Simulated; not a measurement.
# Sb: a closer look at a trial structure, part 2 of 3

Aim: for this structure of Sb, see whether it has a gap, which orbitals make up the states near it and how charge is shared, tighten the relaxation and compute its phonons.

DFT PBE, scalar-relativistic, plane waves, PAW. Earlier steps stand in the parts before.

### Step 4. Tight relaxation for the response runs, on the response runs' mesh and smearing

The input, input.yaml:

```yaml
crystal:
  lattice:
    - [4.3218759954, 0.0, 0.0]
    - [-2.1609379977, 3.742854404, 0.0]
    - [0.0, 0.0, 22.3823927]
  atoms:
    - { symbol: Sb, position: [0.6666666667, 0.3333333333, 0.917784] }
    - { symbol: Sb, position: [0.3333333333, 0.6666666667, 0.417784] }
    - { symbol: Sb, position: [0.3333333333, 0.6666666667, 0.082216] }
    - { symbol: Sb, position: [0.6666666667, 0.3333333333, 0.582216] }
    - { symbol: Sb, position: [0.0, 0.0, 0.25] }
    - { symbol: Sb, position: [0.0, 0.0, 0.75] }
    - { symbol: Sb, position: [0.6666666667, 0.3333333333, 0.336268] }
    - { symbol: Sb, position: [0.3333333333, 0.6666666667, 0.836268] }
    - { symbol: Sb, position: [0.3333333333, 0.6666666667, 0.663732] }
    - { symbol: Sb, position: [0.6666666667, 0.3333333333, 0.163732] }
    - { symbol: Sb, position: [0.0, 0.0, 0.0] }
    - { symbol: Sb, position: [0.0, 0.0, 0.5] }
basis:
  ecutwfc: 420
kpoints:
  mp_grid: { grid: [12, 12, 2] }
hamiltonian:
  xc: pbe
scf:
  occupations: { method: fermi_dirac, width: 0.15 }
output:
  forces: true
  stress: true
  eigenvalues: true
relax:
  adjacent_minimum: "off"
  f_tol: 0.001
  max_steps: 60
  cell: { stress_tol: 0.01 }
```

Command:

```console
$ dft run input.yaml --threads 4 --pin off --max-ram 8192MiB --backend cpu --events-out ev --progress --plain --runs-dir out
```

Standard output:

```text
Warning: RAYON_NUM_THREADS=4 ignored (pool sized by the plan → 4); use --threads N
band count auto-derived: 111 (N_el = 180.0; filled up to band 90; 108 by the electrons, moments and atoms)
Engine: dft, aarch64-unknown-linux-gnu
Pseudopotentials: kind: paw
Pseudopotential: Sb, paw, valence charge 15, recommended cutoff 420 eV (normal), Sb.paw
Functional definition: PBE
  parameter kappa = 0.804
  parameter beta = 0.06672455060314922
  exchange = pbe_x(kappa = kappa, mu = beta*pi^2/3)
  correlation = pbe_c(beta = beta)
Crystal: 12 atoms, lattice volume = 362.061 Å³
Basis set: ecut = 420 eV, 7053 PW (Γ), exchange–correlation on 60×60×300 points (8 copies of the dense FFT grid, shifted against one another)
Bands: 111, of which v1, the nominal top of the filled ones, is band 90 counted from 1 (89 counted from 0)
Symmetry: 24 space group operations
Space group: P63/mmc (ITA 194), of the structure as read, at distance tolerance 7.1e-5 Å
k-points: 38 of 288
Non-local potential: Sb, projectors of the file, l = 0: 2, l = 1: 2, l = 2: 2, l = 3: 2
PAW form: soft (Blöchl's): semilocal exchange-correlation on the pseudo side does not see the compensation charge
PAW one-centre angular grid: Sb, 590 points (default); XC on 64 Gauss nodes
Initial density: superposition of atomic densities (neutral atoms: chi_scale 0, normalization atom), corrected by the library's trained network
Initial wavefunctions: pseudopotential atomic-orbital guess
Functional: x = pbe(κ = 0.804, μ = 0.2195149727645171), c = pbe(β = 0.06672455060314922)
SCF iter   1: F=—  HF=-77813.185922 eV  |F-HF|=—  |Δ(HF+E_count)|=         —  Δρ=1.10e-3  dr2=7.60e-3  ethr=1.77e-3  ⟨swp⟩=7.2  Hψ=16795  notcnv=0  defer=17
preconditioner: auto → Kerker (q_TF=auto, 2.428 Å⁻¹)  [metal: Δε(μ)=0.023 eV  Ē_g=8.130 eV  σ=0.150 eV  W_gap=0.04  n_scr=94 (ndim 8)  ℏωp=15.1 eV  f_vac=0.003  D(μ)=5.96/eV (n_scr^D=30)]
SCF iter   2: F=—  HF=-77813.180780 eV  |F-HF|=—  |Δ(HF+E_count)|=   5.14e-3  Δρ=6.48e-4  dr2=3.78e-3  ethr=4.22e-6  ⟨swp⟩=2.0  Hψ=8287  notcnv=0  defer=17
SCF iter   3: F=—  HF=-77813.181050 eV  |F-HF|=—  |Δ(HF+E_count)|=   2.70e-4  Δρ=3.09e-4  dr2=1.07e-3  ethr=2.10e-6  ⟨swp⟩=2.1  Hψ=7609  notcnv=0  defer=17
SCF iter   4: F=—  HF=-77813.181308 eV  |F-HF|=—  |Δ(HF+E_count)|=   2.58e-4  Δρ=1.54e-4  dr2=9.13e-5  ethr=5.95e-7  ⟨swp⟩=2.0  Hψ=4985  notcnv=0  defer=17
SCF iter   5: F=—  HF=-77813.181379 eV  |F-HF|=—  |Δ(HF+E_count)|=   7.14e-5  Δρ=3.65e-5  dr2=1.06e-5  ethr=5.07e-8  ⟨swp⟩=2.0  Hψ=7607  notcnv=0  defer=17
SCF iter   6: F=—  HF=-77813.181381 eV  |F-HF|=—  |Δ(HF+E_count)|=   2.01e-6  Δρ=2.03e-5  dr2=2.97e-6  ethr=5.91e-9  ⟨swp⟩=2.0  Hψ=7624  notcnv=0  defer=17
SCF iter   7: F=—  HF=-77813.181381 eV  |F-HF|=—  |Δ(HF+E_count)|=   3.72e-7  Δρ=9.11e-6  dr2=4.56e-7  ethr=1.65e-9  ⟨swp⟩=2.5  Hψ=7749  notcnv=0  defer=17
SCF iter   8: F=-77813.181381 eV  HF=-77813.181381 eV  |F-HF|=1.69e-8  |Δ(HF+E_count)|=   3.42e-8  Δρ=1.69e-6  dr2=3.27e-8  ethr=5.56e-11  ⟨swp⟩=9.8  Hψ=17158  notcnv=0
SCF 1 converged in 8 iterations: F = -77813.181381 eV  dr2 = 3.27e-8
relax step   1: F+E_penalty+E_count = -77813.18138069 eV  Δ(F+E_penalty+E_count) = +0.000e0 eV  max|allowed force component| = 1.466e-2 eV/Å  Δτ_max = 0.0000 Å  P = +0.173 GPa  Ω = 362.061 Å³  (8 SCF iters, dr2 threshold 1.00e-7 eV, accepted)
Crystal: 12 atoms, lattice volume = 364.363 Å³
Basis set: ecut = 420 eV, 7125 PW (Γ), exchange–correlation on 60×60×300 points (8 copies of the dense FFT grid, shifted against one another)
Initial density: handed on by an earlier stage of this run
Initial wavefunctions: those handed on with the density
iter 1 solved again at ethr=4.01e-7 eV; its pass at ethr=3.10e-3 eV (dr2=7.22e-4 eV) is discarded
SCF iter   1: F=—  HF=-77813.181381 eV  |F-HF|=—  |Δ(HF+E_count)|=         —  Δρ=1.60e-4  dr2=1.87e-4  ethr=4.01e-7  ⟨swp⟩=3.0  Hψ=19493  notcnv=0
preconditioner: auto → Kerker (q_TF=auto, 2.426 Å⁻¹)  [metal: Δε(μ)=0.009 eV  Ē_g=8.100 eV  σ=0.150 eV  W_gap=0.02  n_scr=94 (ndim 8)  ℏωp=15.1 eV  f_vac=0.005  D(μ)=6.03/eV (n_scr^D=30)]
SCF iter   2: F=—  HF=-77813.181385 eV  |F-HF|=—  |Δ(HF+E_count)|=   4.24e-6  Δρ=1.06e-4  dr2=9.99e-5  ethr=1.04e-7  ⟨swp⟩=1.0  Hψ=4218  notcnv=0
SCF iter   3: F=—  HF=-77813.181487 eV  |F-HF|=—  |Δ(HF+E_count)|=   1.02e-4  Δρ=2.17e-5  dr2=5.62e-6  ethr=5.55e-8  ⟨swp⟩=1.3  Hψ=4262  notcnv=0
SCF iter   4: F=—  HF=-77813.181487 eV  |F-HF|=—  |Δ(HF+E_count)|=   8.21e-7  Δρ=9.70e-6  dr2=8.98e-7  ethr=3.12e-9  ⟨swp⟩=2.1  Hψ=4931  notcnv=0
SCF iter   5: F=—  HF=-77813.181487 eV  |F-HF|=—  |Δ(HF+E_count)|=   8.94e-8  Δρ=3.24e-6  dr2=1.28e-7  ethr=4.99e-10  ⟨swp⟩=2.1  Hψ=6453  notcnv=0
SCF iter   6: F=-77813.181487 eV  HF=-77813.181487 eV  |F-HF|=2.01e-9  |Δ(HF+E_count)|=   1.89e-8  Δρ=9.98e-7  dr2=1.20e-8  ethr=6.36e-11  ⟨swp⟩=6.6  Hψ=15554  notcnv=0
SCF 2 converged in 6 iterations: F = -77813.181487 eV  dr2 = 1.20e-8
relax step   2: F+E_penalty+E_count = -77813.18148745 eV  Δ(F+E_penalty+E_count) = -1.068e-4 eV  max|allowed force component| = 1.556e-2 eV/Å  Δτ_max = 0.0050 Å  P = -0.145 GPa  Ω = 364.363 Å³  energy of the carried Pulay correction = -4.702e-4 eV  (6 SCF iters, dr2 threshold 1.14e-7 eV, accepted)
Crystal: 12 atoms, lattice volume = 363.386 Å³
iter 1 solved again at ethr=6.62e-8 eV; its pass at ethr=3.10e-3 eV (dr2=1.19e-4 eV) is discarded
SCF iter   1: F=—  HF=-77813.182173 eV  |F-HF|=—  |Δ(HF+E_count)|=         —  Δρ=8.36e-5  dr2=3.54e-5  ethr=6.62e-8  ⟨swp⟩=3.0  Hψ=18750  notcnv=0
preconditioner: auto → Kerker (q_TF=auto, 2.427 Å⁻¹)  [metal: Δε(μ)=0.006 eV  Ē_g=8.115 eV  σ=0.150 eV  W_gap=0.01  n_scr=94 (ndim 8)  ℏωp=15.1 eV  f_vac=0.004  D(μ)=6.00/eV (n_scr^D=30)]
SCF iter   2: F=—  HF=-77813.182279 eV  |F-HF|=—  |Δ(HF+E_count)|=   1.06e-4  Δρ=5.49e-5  dr2=1.94e-5  ethr=1.97e-8  ⟨swp⟩=1.0  Hψ=4218  notcnv=0
SCF iter   3: F=—  HF=-77813.182280 eV  |F-HF|=—  |Δ(HF+E_count)|=   1.07e-6  Δρ=1.05e-5  dr2=1.16e-6  ethr=1.08e-8  ⟨swp⟩=1.6  Hψ=4302  notcnv=0
SCF iter   4: F=—  HF=-77813.182280 eV  |F-HF|=—  |Δ(HF+E_count)|=   2.37e-7  Δρ=4.48e-6  dr2=2.11e-7  ethr=6.42e-10  ⟨swp⟩=2.0  Hψ=5332  notcnv=0
SCF iter   5: F=-77813.182280 eV  HF=-77813.182280 eV  |F-HF|=9.42e-9  |Δ(HF+E_count)|=   3.77e-8  Δρ=1.25e-6  dr2=1.99e-8  ethr=3.22e-11  ⟨swp⟩=7.1  Hψ=16457  notcnv=0
SCF 3 converged in 5 iterations: F = -77813.182280 eV  dr2 = 1.99e-8
relax step   3: F+E_penalty+E_count = -77813.18228033 eV  Δ(F+E_penalty+E_count) = -7.929e-4 eV  max|allowed force component| = 5.879e-4 eV/Å  Δτ_max = 0.0034 Å  P = -0.004 GPa  Ω = 363.386 Å³  energy of the carried Pulay correction = -2.710e-4 eV  (5 SCF iters, dr2 threshold 5.79e-8 eV, accepted)
Initial wavefunctions: pseudopotential atomic-orbital guess (no wavefunctions were taken with the density)
iter 1 solved again at ethr=2.43e-7 eV; its pass at ethr=3.10e-3 eV (dr2=4.38e-4 eV) is discarded
SCF iter   1: F=—  HF=-77813.182440 eV  |F-HF|=—  |Δ(HF+E_count)|=         —  Δρ=4.70e-6  dr2=3.05e-8  ethr=2.43e-7  ⟨swp⟩=3.0  Hψ=26525  notcnv=0
eigensolver tolerance schedule: the retry pair's looser diagonalisation over-reported the residual by 14324.54 of it (diagonalisation noise at an unbounded share of the residual, at the tolerance the schedule requests for it); recorded, not acted on — ethr = c·dr2/N_el stays at c = 1.0e-1
preconditioner: auto → Kerker (q_TF=auto, 2.427 Å⁻¹)  [metal: Δε(μ)=0.006 eV  Ē_g=8.115 eV  σ=0.150 eV  W_gap=0.01  n_scr=94 (ndim 8)  ℏωp=15.1 eV  f_vac=0.005  D(μ)=6.00/eV (n_scr^D=30)]
SCF iter   2: F=—  HF=-77813.182544 eV  |F-HF|=—  |Δ(HF+E_count)|=   1.04e-4  Δρ=2.36e-6  dr2=1.48e-8  ethr=1.70e-11  ⟨swp⟩=3.6  Hψ=9044  notcnv=0
SCF iter   3: F=—  HF=-77813.182544 eV  |F-HF|=—  |Δ(HF+E_count)|=   1.75e-8  Δρ=6.83e-7  dr2=5.55e-9  ethr=8.21e-12  ⟨swp⟩=2.1  Hψ=4967  notcnv=0
SCF iter   4: F=—  HF=-77813.182544 eV  |F-HF|=—  |Δ(HF+E_count)|=  5.68e-10  Δρ=3.68e-7  dr2=1.33e-9  ethr=3.08e-12  ⟨swp⟩=2.0  Hψ=4602  notcnv=0
SCF iter   5: F=—  HF=-77813.182544 eV  |F-HF|=—  |Δ(HF+E_count)|=  2.91e-10  Δρ=1.02e-7  dr2=9.37e-11  ethr=1.00e-12  ⟨swp⟩=1.8  Hψ=4479  notcnv=0
SCF iter   6: F=—  HF=-77813.182544 eV  |F-HF|=—  |Δ(HF+E_count)|=    0.00e0  Δρ=4.18e-8  dr2=8.01e-12  ethr=1.00e-12  ⟨swp⟩=1.0  Hψ=4218  notcnv=0
SCF iter   7: F=-77813.182544 eV  HF=-77813.182544 eV  |F-HF|=0.00e0  |Δ(HF+E_count)|=  1.46e-11  Δρ=1.49e-8  dr2=1.06e-12  ethr=1.00e-12  ⟨swp⟩=8.1  Hψ=17693  notcnv=0
SCF 4 converged in 7 iterations: F = -77813.182544 eV  dr2 = 1.06e-12
relax step   4: F+E_penalty+E_count = -77813.18254419 eV  Δ(F+E_penalty+E_count) = -2.639e-4 eV  max|allowed force component| = 5.890e-4 eV/Å  Δτ_max = 0.0000 Å  P = -0.004 GPa  Ω = 363.386 Å³  stress off target by 6.75e-3 GPa  SCF on the basis re-selected at this cell (its energy is not comparable with the rows above)  (7 SCF iters)
basis re-selected at this cell: Δ(F+E_penalty+E_count) = -2.639e-4 eV, ΔP = -0.000 GPa vs the last step (what re-selecting the basis moved, of the pressure what is left beyond the Pulay correction that the steps carried, after the strain that the cell walked since its last selection, with what the two solves' SCF thresholds leave and, on support functions, any second-order correction that the steps lacked; it is no measure of the basis error at this ecutwfc). This SCF's stress stands 6.75e-3 GPa from its target on what of the cell is left free (relax.cell.stress_tol is 1.00e-2 GPa) and its largest allowed force component is 5.89e-4 eV/Å (relax.f_tol is 1.00e-3 eV/Å): within both
SCF converged after 7 iterations
Free energy (F): -77813.182544 eV
Harris-Foulkes:  -77813.182544 eV  (|F-HF|=0.00e0)
Internal energy: -77812.727383 eV  (E = F + TS)
E sigma→0 (E₀):  -77812.954964 eV
Entropy (-TS):   -0.455161 eV (-37.930 meV/atom)
Fermi energy:    9.758874 eV
--- Per-component energies (eV) ---
  E_band       = -2039.019763
  E_kinetic    = 2477.342363
  E_local      = -19026.652010  (includes V_loc(G=0)·N_el)
  E_nonlocal   = 4343.629096
  E_hartree    = 8623.282853
  E_xc         = -1659.164853
  E_vxc        = -1152.068277  (∫ρ·V_xc dr)
  E_paw        = -54901.218630  (= ΣΔE_a)
  E_vpaw       = -5927.836562  (= ΣTr[D̂ρ^β])
  E_aug_tail   = -0.000018  (compensation charges beyond the density's cutoff)
  E_ewald      = -17669.946184
  E_smearing   = -0.455161  (= −TS)
  E_closure    = -0.000000  (closes the sum)
  Σ components = -77813.182544   (vs F -77813.182544, Δ=0.00e0)
--- Forces (eV/Å), atoms counted from 1 ---
  atom   1  Sb     0.00000000    -0.00000000    -0.00058902
  atom   2  Sb    -0.00000000     0.00000000    -0.00058902
  atom   3  Sb    -0.00000000     0.00000000     0.00058902
  atom   4  Sb     0.00000000    -0.00000000     0.00058902
  atom   5  Sb     0.00000000    -0.00000000     0.00000000
  atom   6  Sb    -0.00000000     0.00000000    -0.00000000
  atom   7  Sb     0.00000000     0.00000000     0.00013736
  atom   8  Sb     0.00000000    -0.00000000     0.00013736
  atom   9  Sb     0.00000000    -0.00000000    -0.00013736
  atom  10  Sb    -0.00000000     0.00000000    -0.00013736
  atom  11  Sb    -0.00000000     0.00000000     0.00000000
  atom  12  Sb    -0.00000000     0.00000000     0.00000000
  max |Σ_I F_I| component: 1.50e-17 eV/Å
--- Stress (GPa, compression-positive) ---
       -0.002770       0.000000       0.000000
       -0.000000      -0.002770       0.000000
        0.000000       0.000000      -0.006747
  P = ⅓ Tr σ = -0.0041 GPa (-0.041 kbar)
--- Band table (eV; the first three rows and the last of 38) ---
  k-point 0: bands = ["-19.4193", "-19.4193", "-19.4137", "-19.4137", "-19.4017", "-19.4017", "-19.3907", "-19.3907", "-19.3618", "-19.3601", "-19.3601", "-19.3600", "-19.3580", "-19.3580", "-19.3452", "-19.3385", "-19.3385", "-19.3382", "-19.3379", "-19.3379", "-19.3341", "-19.3341", "-19.3335", "-19.3335", "-19.3282", "-19.3203", "-19.3155", "-19.3155", "-19.3152", "-19.3152", "-19.2963", "-19.2963", "-19.2960", "-19.2926", "-19.2926", "-19.2923", "-19.2803", "-19.2803", "-19.2651", "-19.2651", "-19.2647", "-19.2635", "-19.2607", "-19.2607", "-19.2597", "-19.2597", "-19.2490", "-19.2487", "-19.2461", "-19.2461", "-19.2460", "-19.2460", "-19.2278", "-19.2278", "-19.2177", "-19.2177", "-19.1856", "-19.1856", "-19.1826", "-19.1826", "-2.5465", "-2.3163", "-2.2007", "-1.4540", "-1.3674", "-0.0517", "-0.0286", "1.6930", "1.8565", "3.6803", "3.9161", "5.0437", "7.8529", "8.2676", "8.2676", "8.3513", "8.3513", "8.4274", "8.4274", "8.5099", "8.6355", "8.7497", "8.7497", "8.8344", "8.8344", "9.3311", "9.4554", "9.4554", "9.5663", "9.6211", "9.6211", "10.1343", "10.4198", "10.4593", "10.4593", "10.7960", "10.7960", "11.1337", "11.4963", "11.6560", "11.6560", "12.1605", "12.1605", "12.3798", "12.6358", "12.6358", "12.7695", "13.3840", "14.0117", "14.2882", "15.0471"]
  k-point 1: bands = ["-19.4171", "-19.4171", "-19.4171", "-19.4171", "-19.3959", "-19.3959", "-19.3959", "-19.3959", "-19.3610", "-19.3610", "-19.3585", "-19.3585", "-19.3585", "-19.3585", "-19.3422", "-19.3422", "-19.3404", "-19.3404", "-19.3404", "-19.3404", "-19.3299", "-19.3299", "-19.3299", "-19.3299", "-19.3238", "-19.3238", "-19.3185", "-19.3185", "-19.3185", "-19.3185", "-19.2941", "-19.2941", "-19.2932", "-19.2932", "-19.2932", "-19.2932", "-19.2738", "-19.2738", "-19.2738", "-19.2738", "-19.2641", "-19.2641", "-19.2593", "-19.2593", "-19.2593", "-19.2593", "-19.2489", "-19.2489", "-19.2463", "-19.2463", "-19.2463", "-19.2463", "-19.2224", "-19.2224", "-19.2224", "-19.2224", "-19.1840", "-19.1840", "-19.1840", "-19.1840", "-2.4774", "-2.4774", "-1.9001", "-1.9001", "-0.7868", "-0.7868", "0.8187", "0.8187", "2.7868", "2.7868", "4.6628", "4.6628", "8.0967", "8.0967", "8.2942", "8.2942", "8.2942", "8.2942", "8.5528", "8.5528", "8.5528", "8.5528", "9.0265", "9.0265", "9.1179", "9.1179", "9.1179", "9.1179", "9.8489", "9.8489", "10.0365", "10.0365", "10.0365", "10.0365", "10.7552", "10.7552", "11.2510", "11.2510", "11.2510", "11.2510", "11.9341", "11.9341", "12.4535", "12.4535", "12.4535", "12.4535", "13.1485", "13.1485", "14.1453", "14.1453", "15.1586"]
  k-point 2: bands = ["-19.4189", "-19.4159", "-19.4133", "-19.4105", "-19.4015", "-19.3992", "-19.3903", "-19.3888", "-19.3608", "-19.3599", "-19.3598", "-19.3589", "-19.3570", "-19.3564", "-19.3444", "-19.3404", "-19.3401", "-19.3394", "-19.3383", "-19.3368", "-19.3323", "-19.3313", "-19.3312", "-19.3297", "-19.3263", "-19.3199", "-19.3183", "-19.3169", "-19.3162", "-19.3157", "-19.2963", "-19.2950", "-19.2944", "-19.2924", "-19.2923", "-19.2921", "-19.2823", "-19.2815", "-19.2679", "-19.2662", "-19.2644", "-19.2637", "-19.2600", "-19.2600", "-19.2599", "-19.2596", "-19.2496", "-19.2494", "-19.2473", "-19.2471", "-19.2465", "-19.2463", "-19.2301", "-19.2279", "-19.2204", "-19.2178", "-19.1891", "-19.1862", "-19.1858", "-19.1828", "-2.4786", "-2.2486", "-2.1347", "-1.3904", "-1.3057", "-0.0008", "0.0235", "1.7122", "1.8761", "3.5945", "3.8274", "4.7538", "7.5364", "7.6457", "7.8774", "7.9068", "7.9663", "7.9908", "8.1665", "8.1875", "8.3904", "8.6550", "8.7443", "8.7701", "8.8008", "9.2306", "9.3895", "9.5518", "9.6826", "9.6910", "9.9900", "10.1985", "10.4139", "10.5902", "10.8951", "10.9892", "11.0922", "11.3444", "11.4414", "11.7952", "11.9878", "12.2667", "12.4203", "12.4409", "12.7622", "12.8922", "12.9991", "13.3759", "14.0332", "14.1929", "14.7801"]
  k-point 37: bands = ["-19.3819", "-19.3819", "-19.3710", "-19.3710", "-19.3688", "-19.3688", "-19.3588", "-19.3588", "-19.3572", "-19.3572", "-19.3569", "-19.3569", "-19.3458", "-19.3458", "-19.3332", "-19.3332", "-19.3308", "-19.3308", "-19.3279", "-19.3279", "-19.3249", "-19.3249", "-19.3236", "-19.3236", "-19.3137", "-19.3137", "-19.3124", "-19.3124", "-19.3122", "-19.3122", "-19.3105", "-19.3105", "-19.3024", "-19.3024", "-19.2972", "-19.2972", "-19.2804", "-19.2804", "-19.2667", "-19.2667", "-19.2660", "-19.2660", "-19.2652", "-19.2652", "-19.2606", "-19.2606", "-19.2603", "-19.2603", "-19.2599", "-19.2599", "-19.2587", "-19.2587", "-19.2386", "-19.2386", "-19.2376", "-19.2376", "-19.2349", "-19.2349", "-19.2349", "-19.2349", "0.2818", "0.2818", "0.5108", "0.5108", "0.5362", "0.5362", "0.5658", "0.5658", "0.6880", "0.6880", "0.8777", "0.8777", "5.1678", "5.1678", "5.1803", "5.1803", "5.2274", "5.2274", "6.2948", "6.2948", "6.3756", "6.3756", "6.5310", "6.5310", "8.2525", "8.2525", "8.4047", "8.4047", "8.6696", "8.6696", "10.7887", "10.7887", "10.8348", "10.8348", "11.1386", "11.1386", "13.2125", "13.2125", "13.4141", "13.4141", "13.4349", "13.4349", "14.9076", "14.9076", "14.9187", "14.9187", "15.2700", "15.2700", "15.4889", "15.4889", "15.5642"]
--- Relaxed structure (3 steps of the walk, 3 accepted, 1 SCFs on fresh bases) ---
  F+E_penalty+E_count = -77813.18254419 eV   max|allowed force component| = 5.890e-4 eV/Å   (the final SCF, on the basis selected at the relaxed cell)
  cell:  # Å, volume = 363.3862 Å³
    - [4.333521833097069, -2.4914045765014593e-33, 3.162915966261618e-34]
    - [-2.1667609165485344, 3.7529399953165696, -6.806943083522005e-34]
    - [1.5876291187866647e-33, -3.225659161979255e-33, 22.34373749082541]
  atoms:
    - { symbol: Sb, position: [0.6666666666666666, 0.33333333333333326, 0.917760607077481] }
    - { symbol: Sb, position: [0.33333333333333326, 0.6666666666666665, 0.41776060707748075] }
    - { symbol: Sb, position: [0.33333333333333326, 0.6666666666666665, 0.08223939292251914] }
    - { symbol: Sb, position: [0.6666666666666666, 0.33333333333333326, 0.582239392922519] }
    - { symbol: Sb, position: [-8.623487756984299e-33, -1.3174161476805763e-32, 0.24999999999999997] }
    - { symbol: Sb, position: [5.0246264727593346e-33, 1.3171403300426034e-32, 0.75] }
    - { symbol: Sb, position: [0.6666666666666666, 0.33333333333333326, 0.3361939838380023] }
    - { symbol: Sb, position: [0.33333333333333326, 0.6666666666666665, 0.8361939838380024] }
    - { symbol: Sb, position: [0.33333333333333326, 0.6666666666666665, 0.6638060161619976] }
    - { symbol: Sb, position: [0.6666666666666666, 0.33333333333333326, 0.16380601616199764] }
    - { symbol: Sb, position: [3.1267803360254164e-34, 6.124938235944803e-36, -2.09141166839647e-37] }
    - { symbol: Sb, position: [3.3201618635995774e-34, 7.665943662672881e-36, 0.49999999999999994] }
```

Run time: 1.9 min. Hardware: 4 threads of Arm Neoverse V2, shared host; peak memory 1.8 GiB.

The steps of the relaxation:

| step | E - E(step 1) (eV/cell) | largest force component (eV/Å) | pressure (GPa) | volume (Å³) |
| --- | --- | --- | --- | --- |
| 1 | 0.0000 | 0.0147 | 0.17 | 362.06 |
| 2 | -0.0001 | 0.0156 | -0.15 | 364.36 |
| 3 | -0.0009 | 0.0006 | 0.00 | 363.39 |
| 4 | -0.0012 | 0.0006 | 0.00 | 363.39 |

Step 1 is the start. Step 4 repeats the geometry before it on a plane-wave basis chosen anew for that cell, so its energy need not be comparable with the rows above.

|  | before | after | change |
| --- | --- | --- | --- |
| a (Å) | 4.322 | 4.334 | +0.3 % |
| b (Å) | 4.322 | 4.334 | +0.3 % |
| c (Å) | 22.382 | 22.344 | -0.2 % |
| volume (Å³/atom) | 30.17 | 30.28 | +0.4 % |
| shortest distance (Å) | 3.091 | 3.095 | +0.1 % |
| space group (0.01 Å) | P6_3/mmc | P6_3/mmc | same |

Forces and stress were held to the start's 24 operations: a distortion of lower symmetry was not tested.

[end of part 2 of 3]
